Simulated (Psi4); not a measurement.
# As2 (SMILES [As]#[As]) at B3LYP/6-31G(d) (spherical functions), part 2 of 2

Psi4 1.11.

### Step 3. The distorted shape

The input, calc.in:

```
memory 2200 MB

molecule system {
  As     0.000000     0.000000    -0.624210
  As     0.000000     0.000000     2.091490
  symmetry c1
  no_reorient
  no_com
}

set globals {
  reference rks
  puream true
  e_convergence 1e-09
  d_convergence 1e-08
  scf_type pk
  dft_radial_points 99
  dft_spherical_points 590
}

e, wfn = gradient("b3lyp/6-31G*", return_wfn=True)
oeprop(wfn, "QUADRUPOLE", "MAYER_INDICES", "LOWDIN_CHARGES")
```

On the command line:

```bash
$ psi4 -n 1 calc.in calc.out
```

calc.out:

```text
Psi4 1.11 release

gradient() will perform analytic gradient computation.

   => Loading Basis Set <=

    Name: 6-31G*
    Role: ORBITAL
    Keyword: BASIS

         ---------------------------------------------------------
                                   SCF
                              RKS Reference
                        1 Threads,   2098 MiB Core
         ---------------------------------------------------------

  ==> Geometry <==

    Molecular point group: c1
    Full point group: C_inf_v

    Geometry (in Angstrom), charge = 0, multiplicity = 1:

       Center              X                  Y                   Z               Mass
    ------------   -----------------  -----------------  -----------------  -----------------
         AS           0.000000000000     0.000000000000    -0.624210000000    74.921594570000
         AS           0.000000000000     0.000000000000     2.091490000000    74.921594570000

  Running in c1 symmetry.

  Rotational constants: A = ************  B =      0.04723  C =      0.04723 [cm^-1]
  Rotational constants: A = ************  B =   1415.92843  C =   1415.92843 [MHz]
  Nuclear repulsion =  212.200899370191877

  Charge       = 0
  Multiplicity = 1
  Electrons    = 66
  Nalpha       = 33
  Nbeta        = 33

  ==> Algorithm <==

  SCF Algorithm Type is PK.
  DIIS enabled.
  MOM disabled.
  Fractional occupation disabled.
  Guess Type is SAD.
  Energy threshold   = 1.00e-09
  Density threshold  = 1.00e-08
  Integral threshold = 1.00e-12

  ==> Primary Basis <==

  Basis Set: 6-31G*
    Blend: 6-31G*
    Number of shells: 24
    Number of basis functions: 64
    Number of Cartesian functions: 70
    Spherical Harmonics?: true
    Max angular momentum: 2

  ==> DFT Potential <==

   => LibXC <=

    Version 7.1.2

   => Composite Functional: B3LYP <=

    B3LYP Hyb-GGA Exchange-Correlation Functional

    Deriv               =              1
    GGA                 =           TRUE
    Meta                =          FALSE

    Exchange Hybrid     =           TRUE
    MP2 Hybrid          =          FALSE

   => Exchange Functionals <=

    0.0800   Slater exchange
    0.7200         Becke 88

   => Exact (HF) Exchange <=

    0.2000               HF

   => Correlation Functionals <=

    0.1900   Vosko, Wilk & Nusair (VWN5_RPA)
    0.8100   Lee, Yang & Parr

   => LibXC Density Thresholds  <==

    XC_HYB_GGA_XC_B3LYP:  1.00E-15

   => Molecular Quadrature <=

    Radial Scheme          =       TREUTLER
    Pruning Scheme         =           NONE
    Nuclear Scheme         =       TREUTLER

    Blocking Scheme        =         OCTREE
    BS radius alpha        =              1
    Pruning alpha          =              1
    Radial Points          =             99
    Spherical Points       =            590
    Total Points           =         105992
    Total Blocks           =            894
    Max Points             =            254
    Max Functions          =             59
    Weights Tolerance      =       1.00E-15

  ==> Integral Setup <==

  Using in-core PK algorithm.
   Calculation information:
      Number of atoms:                   2
      Number of AO shells:              24
      Number of primitives:             86
      Number of atomic orbitals:        70
      Number of basis functions:        64

      Integral cutoff                 1.00e-12
      Number of threads:                 1

  Performing in-core PK
  Using 4328480 doubles for integral storage.
  We computed 35078 shell quartets total.
  Whereas there are 45150 unique shell quartets.

  ==> DiskJK: Disk-Based J/K Matrices <==

    J tasked:                  Yes
    K tasked:                  Yes
    wK tasked:                  No
    Memory [MiB]:             1440
    Schwarz Cutoff:          1E-12

  Cached 100.0% of DFT collocation blocks in 0.130 [GiB].

  Minimum eigenvalue in the overlap matrix is 3.1033719222E-02.
  Reciprocal condition number of the overlap matrix is 1.0376969370E-02.
    Using symmetric orthogonalization.

  ==> Pre-Iterations <==

  SCF Guess: Superposition of Atomic Densities via on-the-fly atomic UHF (no occupation information).

   -------------------------
    Irrep   Nso     Nmo
   -------------------------
     A         64      64
   -------------------------
    Total      64      64
   -------------------------

  ==> Iterations <==

                        Total Energy        Delta E     RMS |[F,P]|

   @RKS iter SAD: -4464.27519704456608   -4.46428e+03   0.00000e+00
   @RKS iter   1: -4469.30782301666386   -5.03263e+00   5.43844e-02 DIIS/ADIIS
   @RKS iter   2: -4468.90194515560688    4.05878e-01   6.40946e-02 DIIS/ADIIS
   @RKS iter   3: -4471.17994161933711   -2.27800e+00   7.62404e-04 DIIS/ADIIS
   @RKS iter   4: -4471.18036764002773   -4.26021e-04   3.63938e-04 DIIS/ADIIS
   @RKS iter   5: -4471.18077321833334   -4.05578e-04   3.42130e-05 DIIS
   @RKS iter   6: -4471.18077593161433   -2.71328e-06   2.65543e-06 DIIS
   @RKS iter   7: -4471.18077595374598   -2.21316e-08   1.14166e-07 DIIS
   @RKS iter   8: -4471.18077595377417   -2.81943e-11   1.14534e-08 DIIS
   @RKS iter   9: -4471.18077595375780    1.63709e-11   6.77996e-08 DIIS
   @RKS iter  10: -4471.18077595377690   -1.90994e-11   1.16726e-10 DIIS
  Energy and wave function converged.

  ==> Post-Iterations <==

   Electrons on quadrature grid:
      Ntotal   =   65.9999998308 ; deviation = -1.692e-07

    Orbital Energies [Eh]
    ---------------------

    Doubly Occupied:

       1A   -425.876898     2A   -425.876891     3A    -53.896559
       4A    -53.896542     5A    -48.187197     6A    -48.187197
       7A    -48.187195     8A    -48.187195     9A    -48.186547
      10A    -48.186539    11A     -7.045732    12A     -7.045725
      13A     -5.101984    14A     -5.101984    15A     -5.101984
      16A     -5.101984    17A     -5.099541    18A     -5.099516
      19A     -1.670416    20A     -1.670415    21A     -1.670333
      22A     -1.670333    23A     -1.668731    24A     -1.668652
      25A     -1.668652    26A     -1.668179    27A     -1.668179
      28A     -1.667145    29A     -0.600451    30A     -0.531420
      31A     -0.267569    32A     -0.232114    33A     -0.232114

    Virtual:

      34A     -0.145903    35A     -0.145903    36A     -0.066057
      37A      0.149995    38A      0.201467    39A      0.233912
      40A      0.233912    41A      0.238316    42A      0.263358
      43A      0.263358    44A      0.301156    45A      0.413434
      46A      0.413434    47A      0.475473    48A      0.475473
      49A      0.493748    50A      0.509574    51A      0.509574
      52A      0.619798    53A      0.619798    54A      0.849110
      55A      3.664210    56A      3.664210    57A      3.702949
      58A      3.702950    59A      3.704456    60A      3.725742
      61A      3.725744    62A      3.809247    63A      3.809247
      64A      3.984562

    Final Occupation by Irrep:
              A
    DOCC [    33 ]
    NA   [    33 ]
    NB   [    33 ]

  @RKS Final Energy: -4471.18077595377690

   => Energetics <=

    Nuclear Repulsion Energy =            212.2008993701918769
    One-Electron Energy =               -6649.2082589652982278
    Two-Electron Energy =                2099.2919112724789557
    DFT Exchange-Correlation Energy =    -133.4653276311495063
    Empirical Dispersion Energy =           0.0000000000000000
    VV10 Nonlocal Energy =                  0.0000000000000000
    Total Energy =                      -4471.1807759537769016

Computation Completed

Properties will be evaluated at   0.000000,   0.000000,   0.000000 [a0]

Properties computed using the SCF density matrix

 Multipole Moments:

 ------------------------------------------------------------------------------------
     Multipole            Electronic (a.u.)      Nuclear  (a.u.)        Total (a.u.)
 ------------------------------------------------------------------------------------

 L = 1.  Multiply by 2.5417464519 to convert [e a0] to [Debye]
 Dipole X            :         -0.0000000            0.0000000           -0.0000000
 Dipole Y            :         -0.0000000            0.0000000           -0.0000000
 Dipole Z            :        -91.5009925           91.5009925           -0.0000000
 Magnitude           :                                                    0.0000000

 ------------------------------------------------------------------------------------

	total time  =          3 seconds =       0.05 minutes

         ------------------------------------------------------------
                                   SCF GRAD
         ------------------------------------------------------------

  ==> Geometry <==

    Molecular point group: c1
    Full point group: C_inf_v

    Geometry (in Angstrom), charge = 0, multiplicity = 1:

       Center              X                  Y                   Z               Mass
    ------------   -----------------  -----------------  -----------------  -----------------
         AS           0.000000000000     0.000000000000    -0.624210000000    74.921594570000
         AS           0.000000000000     0.000000000000     2.091490000000    74.921594570000

  Nuclear repulsion =  212.200899370191877

  ==> Basis Set <==

  Basis Set: 6-31G*
    Blend: 6-31G*
    Number of shells: 24
    Number of basis functions: 64
    Number of Cartesian functions: 70
    Spherical Harmonics?: true
    Max angular momentum: 2

  ==> DirectJKGrad: Integral-Direct SCF Gradients <==

    Gradient:                    1
    J tasked:                  Yes
    K tasked:                  Yes
    wK tasked:                  No
    Integrals threads:           1
    Schwarz Cutoff:          1E-12

  ==> DFT Potential <==

   => LibXC <=

    Version 7.1.2

   => Composite Functional: B3LYP <=

    B3LYP Hyb-GGA Exchange-Correlation Functional

    Deriv               =              1
    GGA                 =           TRUE
    Meta                =          FALSE

    Exchange Hybrid     =           TRUE
    MP2 Hybrid          =          FALSE

   => Exchange Functionals <=

    0.0800   Slater exchange
    0.7200         Becke 88

   => Exact (HF) Exchange <=

    0.2000               HF

   => Correlation Functionals <=

    0.1900   Vosko, Wilk & Nusair (VWN5_RPA)
    0.8100   Lee, Yang & Parr

   => LibXC Density Thresholds  <==

    XC_HYB_GGA_XC_B3LYP:  1.00E-15

   => Molecular Quadrature <=

    Radial Scheme          =       TREUTLER
    Pruning Scheme         =           NONE
    Nuclear Scheme         =       TREUTLER

    Blocking Scheme        =         OCTREE
    BS radius alpha        =              1
    Pruning alpha          =              1
    Radial Points          =             99
    Spherical Points       =            590
    Total Points           =         105992
    Total Blocks           =            894
    Max Points             =            254
    Max Functions          =             59
    Weights Tolerance      =       1.00E-15

  -Total Gradient:
     Atom            X                  Y                   Z
    ------   -----------------  -----------------  -----------------
       1        0.000000000006     0.000000000002    -0.098447775171
       2       -0.000000000006    -0.000000000002     0.098447775230

	total time  =          4 seconds =       0.07 minutes

Properties will be evaluated at   0.000000,   0.000000,   0.000000 [a0]
OEProp: No title given, name of density matrix used for the following properties is 'SCF density'

 Multipole Moments:

 ------------------------------------------------------------------------------------
     Multipole            Electronic (a.u.)      Nuclear  (a.u.)        Total (a.u.)
 ------------------------------------------------------------------------------------

 L = 1.  Multiply by 2.5417464519 to convert [e a0] to [Debye]
 Dipole X            :         -0.0000000            0.0000000           -0.0000000
 Dipole Y            :         -0.0000000            0.0000000           -0.0000000
 Dipole Z            :        -91.5009925           91.5009925           -0.0000000
 Magnitude           :                                                    0.0000000

 L = 2.  Multiply by 1.3450342976 to convert [e a0^2] to [Debye ang]
 Quadrupole XX       :        -27.3417316            0.0000000          -27.3417316
 Quadrupole XY       :         -0.0000000            0.0000000           -0.0000000
 Quadrupole XZ       :          0.0000000            0.0000000            0.0000000
 Quadrupole YY       :        -27.3417316            0.0000000          -27.3417316
 Quadrupole YZ       :          0.0000000            0.0000000            0.0000000
 Quadrupole ZZ       :       -586.0643431          561.4105370          -24.6538060
 Traceless XX        :        186.2408705         -187.1368457           -0.8959752
 Traceless YY        :        186.2408705         -187.1368457           -0.8959752
 Traceless ZZ        :       -372.4817410          374.2736913            1.7919504

 ------------------------------------------------------------------------------------
  Lowdin Charges: (a.u.)
   Center  Symbol    Alpha    Beta     Spin     Total
       1    AS    16.50000 16.50000  0.00000  0.00000
       2    AS    16.50000 16.50000  0.00000 -0.00000

  Total alpha = 33.00000, Total beta = 33.00000, Total charge =  0.00000

  Mayer Bond Indices:

  Irrep: 1 Size: 2 x 2

                 1                   2

    1     0.00000000000000     2.98847254017317
    2     2.98847254017317     0.00000000000000

  Atomic Valences:

 #  #
 Irrep: 1
      1:    2.988472540173167
      2:    2.988472540173167

    Psi4 run time: 0:00:06.74
```

Run time: 7.8 s. Hardware: 1 thread of AMD EPYC 7R43 (Zen 3), shared host; peak memory 0.38 GiB.

### Step 4. Outcome

The summary covers parts 1 to 2.

At B3LYP/6-31G* (spherical functions):

```
                                                           quantity           value
                                          first shape: total energy  -4471.26465 Eh
                                         first shape: dipole moment          0.00 D
                                           first shape: HOMO energy        -7.23 eV
                                           first shape: LUMO energy        -2.80 eV
                                         first shape: HOMO–LUMO gap         4.43 eV
                              first shape: largest force on an atom      0.867 eV/Å
                                      distorted shape: total energy  -4471.18078 Eh
                                     distorted shape: dipole moment          0.00 D
                                       distorted shape: HOMO energy        -6.32 eV
                                       distorted shape: LUMO energy        -3.97 eV
                                     distorted shape: HOMO–LUMO gap         2.35 eV
                          distorted shape: largest force on an atom      5.062 eV/Å
energy change with the As1–As2 bond stretched from 2.089 to 2.716 Å        2.282 eV
```

What this shows: With the As1–As2 bond stretched from 2.089 to 2.716 Å the energy rises by 2.28 eV (53 kcal/mol). The first shape isn't relaxed at this level, so the change isn't measured from a minimum. The largest force (first shape) is 0.87 eV/Å: the shape isn't a stationary point for this species at this level.
